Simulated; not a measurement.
# Zn on a two-dimensional sheet of GaN of the honeycomb type: a line through an energy map, part 2 of 4

How does the energy of Zn on a two-dimensional sheet of GaN of the honeycomb type (8 atoms of substrate and one adsorbate in a 2 × 2 cell) vary with height of Zn9 above the plane of Ga1, at position of Zn9 along the long diagonal of the hexagonal surface cell, from above Ga1 = 1.23 Å?

DFT PBE+D3(BJ), scalar-relativistic, plane waves, PAW. Earlier steps stand in the parts before.

## 4. Grid point (1.23 Å, 2.59 Å)

input.yaml reads:

```yaml
crystal:
  lattice:
    - [6.4131457442, -1.0e-10, 0.0]
    - [-3.206572872, 5.5539471327, 0.0]
    - [0.0, 0.0, 17.0]
  atoms:
    - { symbol: Ga, position: [0.1666666667, 0.3333333333, 0.2352941176] }
    - { symbol: Ga, position: [0.1666666667, 0.8333333333, 0.2352941176] }
    - { symbol: Ga, position: [0.6666666667, 0.3333333333, 0.2352941176] }
    - { symbol: Ga, position: [0.6666666667, 0.8333333333, 0.2352941176] }
    - { symbol: "N", position: [0.3333333333, 0.1666666667, 0.2352941176] }
    - { symbol: "N", position: [0.3333333333, 0.6666666667, 0.2352941176] }
    - { symbol: "N", position: [0.8333333333, 0.1666666667, 0.2352941176] }
    - { symbol: "N", position: [0.8333333333, 0.6666666667, 0.2352941176] }
    - { symbol: Zn, position: [0.2777777778, 0.2222222222, 0.3876470588] }
basis:
  ecutwfc: 420
kpoints:
  mp_grid: { grid: [6, 6, 1] }
hamiltonian:
  xc: pbe
  pseudopotentials: { kind: paw, paw: { folder: soft_1 } }
  dispersion: d3bj
scf:
  occupations: { method: gaussian, width: 0.05 }
output:
  forces: true
  eigenvalues: true
efield:
  axis: 3
  dipole_correction: true
  ramp_width: 0.04
```

Started as:

```bash
$ dft run input.yaml --threads 1 --pin off --max-ram 3072MiB --backend cpu --events-out ev --progress --plain --runs-dir out
```

Log:

```text
Warning: RAYON_NUM_THREADS=1 ignored (pool sized by the plan → 1); use --threads N
Engine: dft, aarch64-unknown-linux-gnu
Pseudopotentials: kind: paw
Pseudopotential: Ga, paw, valence charge 13, recommended cutoff 420 eV (normal), <dir>
Pseudopotential: N, paw, valence charge 5, recommended cutoff 420 eV (normal), <dir>
Pseudopotential: Zn, paw, valence charge 12, recommended cutoff 420 eV (normal), <dir>
Functional definition: PBE
  parameter kappa = 0.804
  parameter beta = 0.06672455060314922
  exchange = pbe_x(kappa = kappa, mu = beta*pi^2/3)
  correlation = pbe_c(beta = beta)
Crystal: 9 atoms, lattice volume = 605.511 Å³
Basis set: ecut = 420 eV, 11889 PW (Γ), exchange–correlation on 90×90×240 points (8 copies of the dense FFT grid, shifted against one another)
Bands: 51, of which v1, the nominal top of the filled ones, is band 42 counted from 1 (41 counted from 0)
Symmetry: 2 space group operations
Space group: Cm (ITA 8), of the structure as read, at distance tolerance 8.5e-5 Å
k-points: 13 of 36 (time reversal used)
Non-local potential: Ga, projectors of the file, l = 0: 2, l = 1: 2, l = 2: 3, l = 3: 1
Non-local potential: N, projectors of the file, l = 0: 2, l = 1: 2, l = 2: 1
Non-local potential: Zn, projectors of the file, l = 0: 2, l = 1: 2, l = 2: 3, l = 3: 1
PAW form: soft (Blöchl's): semilocal exchange-correlation on the pseudo side does not see the compensation charge
PAW one-centre angular grid: Ga, 590 points (default); XC on 64 Gauss nodes
PAW one-centre angular grid: N, 110 points (default); XC on 64 Gauss nodes
PAW one-centre angular grid: Zn, 590 points (default); XC on 64 Gauss nodes
Initial density: superposition of atomic densities (neutral atoms: chi_scale 0, normalization atom)
Initial wavefunctions: pseudopotential atomic-orbital guess
Functional: x = pbe(κ = 0.804, μ = 0.2195149727645171), c = pbe(β = 0.06672455060314922)
SCF iter   1: F=—  HF=-19999.293054 eV  |F-HF|=—  |Δ(HF+E_count)|=         —  Δρ=7.38e-2  dr2=4.46e1  ethr=3.10e-3  p=-0.000 e·Å  D=-3.43e-6 V/Å  ΔV_dip=0.00 eV  dr2_dipole=1.89e-1  V_vac-E_F(+/−)=5.88/5.88 eV  ⟨swp⟩=8.2  Hψ=3015  notcnv=0
efield: sawtooth ramp at fractional position 0.7915 (placed from the atoms, in the widest stretch of the axis that holds none; the zero of the levels goes with the place), width 0.0400; the density the first Hamiltonian is built on has a dipole p = -0.000 e·Å; the dipole correction subtracts the counter field D = -3.43e-6 V/Å, which shifts the + side's vacuum level by +0.00 eV against the − side's; the planar-averaged density in the ramp window peaks in size at 4.7e-6 e/Å³
preconditioner: auto → Resta (q_TF=auto, 1.963 Å⁻¹)  ε∞=2.0  [insulator: Δε(μ)=0.984 eV  Ē_g=14.118 eV  σ=0.050 eV  W_gap=1.00  n_scr=70 (ndim 8)  ℏωp=13.8 eV  f_vac=0.681  D(μ)=0.00/eV (n_scr^D=0)  ε∞_Penn≈2.0  vacuum switching on, ρ_ref=1.4e-2 e/Å³]
SCF iter   2: F=—  HF=-19989.541763 eV  |F-HF|=—  |Δ(HF+E_count)|=    9.75e0  Δρ=4.13e-2  dr2=8.36e0  ethr=3.10e-3  p=0.350 e·Å  D=1.05e-1 V/Å  ΔV_dip=-1.78 eV  dr2_dipole=5.04e-1  V_vac-E_F(+/−)=2.82/4.59 eV  ⟨swp⟩=5.7  Hψ=1806  notcnv=0  defer=39
SCF iter   3: F=—  HF=-19987.665397 eV  |F-HF|=—  |Δ(HF+E_count)|=    1.88e0  Δρ=1.23e-2  dr2=6.26e-1  ethr=3.10e-3  p=-0.036 e·Å  D=-1.07e-2 V/Å  ΔV_dip=0.18 eV  dr2_dipole=1.69e-4  V_vac-E_F(+/−)=4.60/4.42 eV  ⟨swp⟩=4.2  Hψ=1536  notcnv=0  defer=29
SCF iter   4: F=—  HF=-19987.650022 eV  |F-HF|=—  |Δ(HF+E_count)|=   1.54e-2  Δρ=5.29e-3  dr2=2.38e-1  ethr=7.45e-4  p=-0.016 e·Å  D=-4.85e-3 V/Å  ΔV_dip=0.08 eV  dr2_dipole=2.90e-2  V_vac-E_F(+/−)=4.20/4.12 eV  ⟨swp⟩=3.8  Hψ=1362  notcnv=0  defer=29
SCF iter   5: F=—  HF=-19987.603030 eV  |F-HF|=—  |Δ(HF+E_count)|=   4.70e-2  Δρ=1.97e-3  dr2=2.63e-2  ethr=2.83e-4  p=-0.128 e·Å  D=-3.82e-2 V/Å  ΔV_dip=0.65 eV  dr2_dipole=1.31e-4  V_vac-E_F(+/−)=4.43/3.78 eV  ⟨swp⟩=4.2  Hψ=1172  notcnv=0  defer=29
SCF iter   6: F=—  HF=-19987.597568 eV  |F-HF|=—  |Δ(HF+E_count)|=   5.46e-3  Δρ=6.76e-4  dr2=1.56e-3  ethr=3.14e-5  p=-0.134 e·Å  D=-4.00e-2 V/Å  ΔV_dip=0.68 eV  dr2_dipole=6.69e-6  V_vac-E_F(+/−)=4.44/3.76 eV  ⟨swp⟩=2.4  Hψ=945  notcnv=0  defer=27
SCF iter   7: F=—  HF=-19987.597872 eV  |F-HF|=—  |Δ(HF+E_count)|=   3.04e-4  Δρ=2.66e-4  dr2=5.02e-4  ethr=1.86e-6  p=-0.134 e·Å  D=-4.00e-2 V/Å  ΔV_dip=0.68 eV  dr2_dipole=9.12e-6  V_vac-E_F(+/−)=4.46/3.78 eV  ⟨swp⟩=3.0  Hψ=1212  notcnv=0  defer=27
SCF iter   8: F=—  HF=-19987.597826 eV  |F-HF|=—  |Δ(HF+E_count)|=   4.56e-5  Δρ=1.02e-4  dr2=5.82e-5  ethr=5.97e-7  p=-0.137 e·Å  D=-4.09e-2 V/Å  ΔV_dip=0.70 eV  dr2_dipole=4.89e-7  V_vac-E_F(+/−)=4.46/3.77 eV  ⟨swp⟩=2.0  Hψ=870  notcnv=0  defer=27
SCF iter   9: F=—  HF=-19987.597784 eV  |F-HF|=—  |Δ(HF+E_count)|=   4.20e-5  Δρ=4.08e-5  dr2=1.02e-5  ethr=6.92e-8  p=-0.138 e·Å  D=-4.12e-2 V/Å  ΔV_dip=0.70 eV  dr2_dipole=3.56e-9  V_vac-E_F(+/−)=4.46/3.76 eV  ⟨swp⟩=2.0  Hψ=852  notcnv=0  defer=27
SCF iter  10: F=—  HF=-19987.597789 eV  |F-HF|=—  |Δ(HF+E_count)|=   4.58e-6  Δρ=9.95e-6  dr2=7.01e-7  ethr=1.21e-8  p=-0.138 e·Å  D=-4.12e-2 V/Å  ΔV_dip=0.70 eV  dr2_dipole=1.26e-8  V_vac-E_F(+/−)=4.46/3.76 eV  ⟨swp⟩=2.0  Hψ=870  notcnv=0  defer=27
SCF iter  11: F=—  HF=-19987.597789 eV  |F-HF|=—  |Δ(HF+E_count)|=   1.60e-7  Δρ=7.74e-6  dr2=4.50e-7  ethr=1.19e-10  p=-0.138 e·Å  D=-4.13e-2 V/Å  ΔV_dip=0.70 eV  dr2_dipole=1.01e-9  V_vac-E_F(+/−)=4.46/3.76 eV  ⟨swp⟩=17.2  Hψ=4051  notcnv=0
SCF iter  12: F=-19987.597789 eV  HF=-19987.597789 eV  |F-HF|=2.72e-9  |Δ(HF+E_count)|=   8.52e-8  Δρ=1.53e-6  dr2=1.15e-8  ethr=1.19e-10  p=-0.138 e·Å  D=-4.13e-2 V/Å  ΔV_dip=0.70 eV  dr2_dipole=1.93e-12  V_vac-E_F(+/−)=4.46/3.76 eV  ⟨swp⟩=3.0  Hψ=2740  notcnv=0
WARN: dispersion: an atom stands within reach of a switch of its C6 between two reference coordination numbers of its element: through that C6 alone, e_disp changes by 0.025 eV or more while the distances to its neighbours run over a stretch of 0.05 Å that contains this geometry (sites counted from 0 in the run's list of atoms or, in a supercell that it derives, in that cell's: here a list of 9) — site 8 (Zn): coordination number 1.010 (about 0.86 to 1.16 with every neighbour 0.05 Å farther or nearer), switch near 0.971 between the references 1.942 (weight 0.65) and 0.000 (weight 0.35), e_disp changing by some 0.04 eV. This is how the published method behaves, and the energy and the forces stay consistent. Where you compare this geometry's total energy with another's, compare their components.e_disp too, and, where the geometries are yours to choose, keep both on one side of the switch, which a site's coordination number tells: a relaxation that ends in reach of it can search the other side under relax.adjacent_minimum: search, except where no move that the cell, the constraints and the symmetry allow carries the atom there
SCF 1 converged in 12 iterations: F = -19987.597789 eV  dr2 = 1.15e-8
SCF converged after 12 iterations
Free energy (F): -19987.597789 eV
Harris-Foulkes:  -19987.597789 eV  (|F-HF|=2.72e-9)
Internal energy: -19987.597789 eV  (E = F + TS)
E sigma→0 (E₀):  -19987.597789 eV
Fermi energy:    -1.458546 eV
Dipole field:    D = -0.041288 V/Å  (p = -0.138159 e·Å, saw-weighted, corrected)
Work function:   Φ+ = 4.4608 eV   Φ− = 3.7589 eV
Levels:          The Fermi level and band energies are counted from a zero that moves with the ramp; work functions are not
--- Per-component energies (eV) ---
  E_band       = -998.570764
  E_kinetic    = 1099.444597
  E_local      = -42989.460998  (includes V_loc(G=0)·N_el)
  E_nonlocal   = 594.838297
  E_hartree    = 21505.084089
  E_xc         = -561.457324
  E_vxc        = -565.277182  (∫ρ·V_xc dr)
  E_paw        = -10385.255055  (= ΣΔE_a)
  E_vpaw       = -2145.093158  (= ΣTr[D̂ρ^β])
  E_aug_tail   = 0.002422  (compensation charges beyond the density's cutoff)
  E_efield     = 0.002852  (sawtooth field / dipole correction)
  E_vefield    = -3.202346  (∫n·V_field dr)
  E_ewald      = 10750.137861
  E_disp       = -0.934531  (pairwise vdW)
  E_smearing   = -0.000000  (= −TS)
  E_closure    = 0.000000  (closes the sum)
  Σ components = -19987.597789   (vs F -19987.597789, Δ=0.00e0)
--- Forces (eV/Å), atoms counted from 1 ---
  atom   1  Ga    -0.51267001     0.29599017    -0.34628653
  atom   2  Ga     0.04442343    -0.33341817    -0.16513788
  atom   3  Ga     0.31096032     0.12823727    -0.16513788
  atom   4  Ga    -0.01422813     0.00821462     0.07172379
  atom   5  N      0.24510512    -0.14151151    -0.53743045
  atom   6  N     -0.02470727     0.03287342    -0.07789348
  atom   7  N     -0.04082285     0.00496041    -0.07789348
  atom   8  N      0.01620702    -0.00935713    -0.00735668
  atom   9  Zn    -0.02426981     0.01401218     1.30535077
  max |Σ_I F_I| component: 6.18e-5 eV/Å
--- Band table (eV; the first three rows and the last of 13) ---
  k-point 0: bands = ["-18.3639", "-17.7788", "-17.7016", "-17.6936", "-16.4512", "-16.4503", "-16.3722", "-16.3591", "-16.3390", "-16.3300", "-16.3153", "-16.3068", "-16.2262", "-16.2181", "-16.2121", "-16.1805", "-16.1746", "-16.1505", "-16.1339", "-16.1289", "-15.5222", "-14.4046", "-14.3243", "-14.3162", "-9.2462", "-9.2002", "-9.1011", "-7.5435", "-7.5382", "-7.5294", "-7.5045", "-7.5004", "-6.0217", "-5.1624", "-5.1577", "-5.1133", "-3.9651", "-3.3919", "-3.3603", "-3.3505", "-3.3486", "-2.6831", "-0.5074", "0.6896", "0.9407", "1.7561", "1.8658", "1.9568", "2.1178", "2.1468", "2.7038"]
  k-point 1: bands = ["-18.3116", "-17.7878", "-17.7072", "-17.6922", "-16.4541", "-16.4312", "-16.3859", "-16.3727", "-16.3488", "-16.3297", "-16.3111", "-16.3017", "-16.2313", "-16.2202", "-16.2132", "-16.1838", "-16.1790", "-16.1658", "-16.1433", "-16.1377", "-15.4855", "-14.5191", "-14.3585", "-14.3195", "-9.0942", "-8.9994", "-8.7982", "-7.5431", "-7.5380", "-7.5276", "-7.5037", "-7.4999", "-5.9231", "-5.4570", "-5.4287", "-5.0398", "-4.1184", "-3.9349", "-3.4965", "-3.4919", "-3.4043", "-2.5870", "-0.1350", "0.7563", "1.0207", "1.8632", "1.9429", "2.0512", "2.2477", "2.4308", "2.8751"]
  k-point 2: bands = ["-18.1746", "-17.8512", "-17.7145", "-17.6785", "-16.4564", "-16.4173", "-16.4042", "-16.3822", "-16.3750", "-16.3182", "-16.3008", "-16.2875", "-16.2458", "-16.2285", "-16.2202", "-16.2124", "-16.1967", "-16.1830", "-16.1574", "-16.1468", "-15.3700", "-14.8464", "-14.3580", "-14.3143", "-8.7440", "-8.6216", "-7.8981", "-7.5405", "-7.5382", "-7.5211", "-7.4973", "-7.4785", "-6.0964", "-6.0581", "-5.6559", "-5.2122", "-4.7492", "-4.4089", "-3.8611", "-3.6535", "-3.4466", "-2.4865", "0.4264", "0.8759", "1.1325", "1.8517", "2.0471", "2.2930", "2.5935", "2.8654", "2.9715"]
  k-point 12: bands = ["-18.0411", "-17.9488", "-17.7225", "-17.6650", "-16.4422", "-16.4369", "-16.4314", "-16.3988", "-16.3192", "-16.3179", "-16.2830", "-16.2787", "-16.2744", "-16.2503", "-16.2423", "-16.2241", "-16.2051", "-16.1770", "-16.1688", "-16.1450", "-15.1858", "-15.1286", "-14.3631", "-14.3053", "-8.4543", "-8.3936", "-7.5939", "-7.5429", "-7.5372", "-7.5147", "-7.4934", "-6.6259", "-6.5578", "-6.4454", "-6.4200", "-5.3634", "-4.7243", "-4.3670", "-4.2771", "-3.7595", "-3.4417", "-2.4153", "0.5103", "1.2193", "1.2572", "1.6291", "2.0541", "2.4506", "2.7399", "2.9882", "3.1493"]
```

It took 89 s on 1 thread of Arm Neoverse N1, shared host; peak memory 0.77 GiB.

This gives gap on the mesh 1.90 eV; ionisation potential 5.41 eV (top face), 4.71 eV (bottom face); electron affinity 3.51 eV (top face), 2.81 eV (bottom face); dipole along +c -0.138 e·Å per cell.

## 5. Grid point (1.23 Å, 2.99 Å)

input.yaml: that of step 4 with these lines changed.

```diff
@@ -14,3 +14,3 @@
     - { symbol: "N", position: [0.8333333333, 0.6666666667, 0.2352941176] }
-    - { symbol: Zn, position: [0.2777777778, 0.2222222222, 0.3876470588] }
+    - { symbol: Zn, position: [0.2777777778, 0.2222222222, 0.4111764706] }
 basis:
```

Started as:

```bash
$ dft run input.yaml --threads 1 --pin off --max-ram 3072MiB --backend cpu --events-out ev --progress --plain --runs-dir out
```

Log (excerpt; [...] marks lines left out):

```text
Warning: RAYON_NUM_THREADS=1 ignored (pool sized by the plan → 1); use --threads N
[...]
[... 5 set-up lines as earlier in the session ...]
[...]
Crystal: 9 atoms, lattice volume = 605.511 Å³
[...]
  atom   1  Ga    -0.12701474     0.07333199     0.08740638
  atom   2  Ga     0.00786447    -0.10917448    -0.00775634
  atom   3  Ga     0.09848011     0.04777641    -0.00775634
  atom   4  Ga    -0.00283891     0.00163904     0.06136704
  atom   5  N      0.07814491    -0.04511698    -0.13774414
  atom   6  N     -0.01207577     0.00866451    -0.02815122
  atom   7  N     -0.01354157     0.00612567    -0.02815122
  atom   8  N      0.00878760    -0.00507352     0.00046674
[...]
--- Band table (eV; the first three rows and the last of 13) ---
[...]
```

Wall time 88 s (1 thread of Arm Neoverse N1, shared host); peak memory 0.77 GiB.

From the log: gap on the mesh 2.19 eV; ionisation potential 5.53 eV (top face), 5.13 eV (bottom face); electron affinity 3.34 eV (top face), 2.94 eV (bottom face); dipole along +c -0.079 e·Å per cell.

(Continued in part 3 of 4.)
